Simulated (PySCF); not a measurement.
# C4H3F3Si: the cost of one run

The runs use PySCF 2.14.0, with density-fitted response routines of our own; the level of theory stands in each step. All values are computed, except where a source is named. Atoms are numbered from 0 throughout.

## 1. Starting geometry

11 atoms, charge 0, multiplicity 1; geometry from: GFN2-xTB. The atoms were then displaced at random by about 0.01 Å, so the start is not that level's minimum.

Bonds of the start (Å): C0–C1 1.31, C1–F2 1.36, C1–C3 1.44, C3–C4 1.19, C4–Si5 1.83, Si5–F6 1.61, Si5–F7 1.59, C0–H8 1.09, C0–H9 1.10, Si5–H10 1.44.

## 2. Optimising the geometry at PBE0-D3(BJ)/def2-SVP

The job: settings as JSON, then the geometry in Å.

```
{"job": {"xc": "PBE0", "basis": "def2-SVP", "d3": "d3bj", "grid": 1, "shake": 0.01, "kind": "geom"}, "charge": 0, "multiplicity": 1}
C     -1.634760     0.877490     2.073250
C     -1.332300    -0.192900     1.387580
F     -1.970090    -1.364900     1.629040
C     -0.306940    -0.254140     0.375350
C      0.495300    -0.345510    -0.498240
Si     1.774690    -0.441290    -1.806240
F      3.172630     0.080610    -1.212210
F      1.462350     0.642000    -2.933080
H     -1.163080     1.841160     1.893130
H     -2.421580     0.871120     2.835020
H      1.961890    -1.739480    -2.404460
```

The run is started by

```console
> OMP_NUM_THREADS=1 python probes_run.py task.json out
```

The driver reads the jobs from task.json and runs them one after another.

**Question.** How long does this first job take on 1 thread of Arm Neoverse N1, shared host, and how much memory does it need?

About 2.3 min, with a peak of 0.55 GiB.
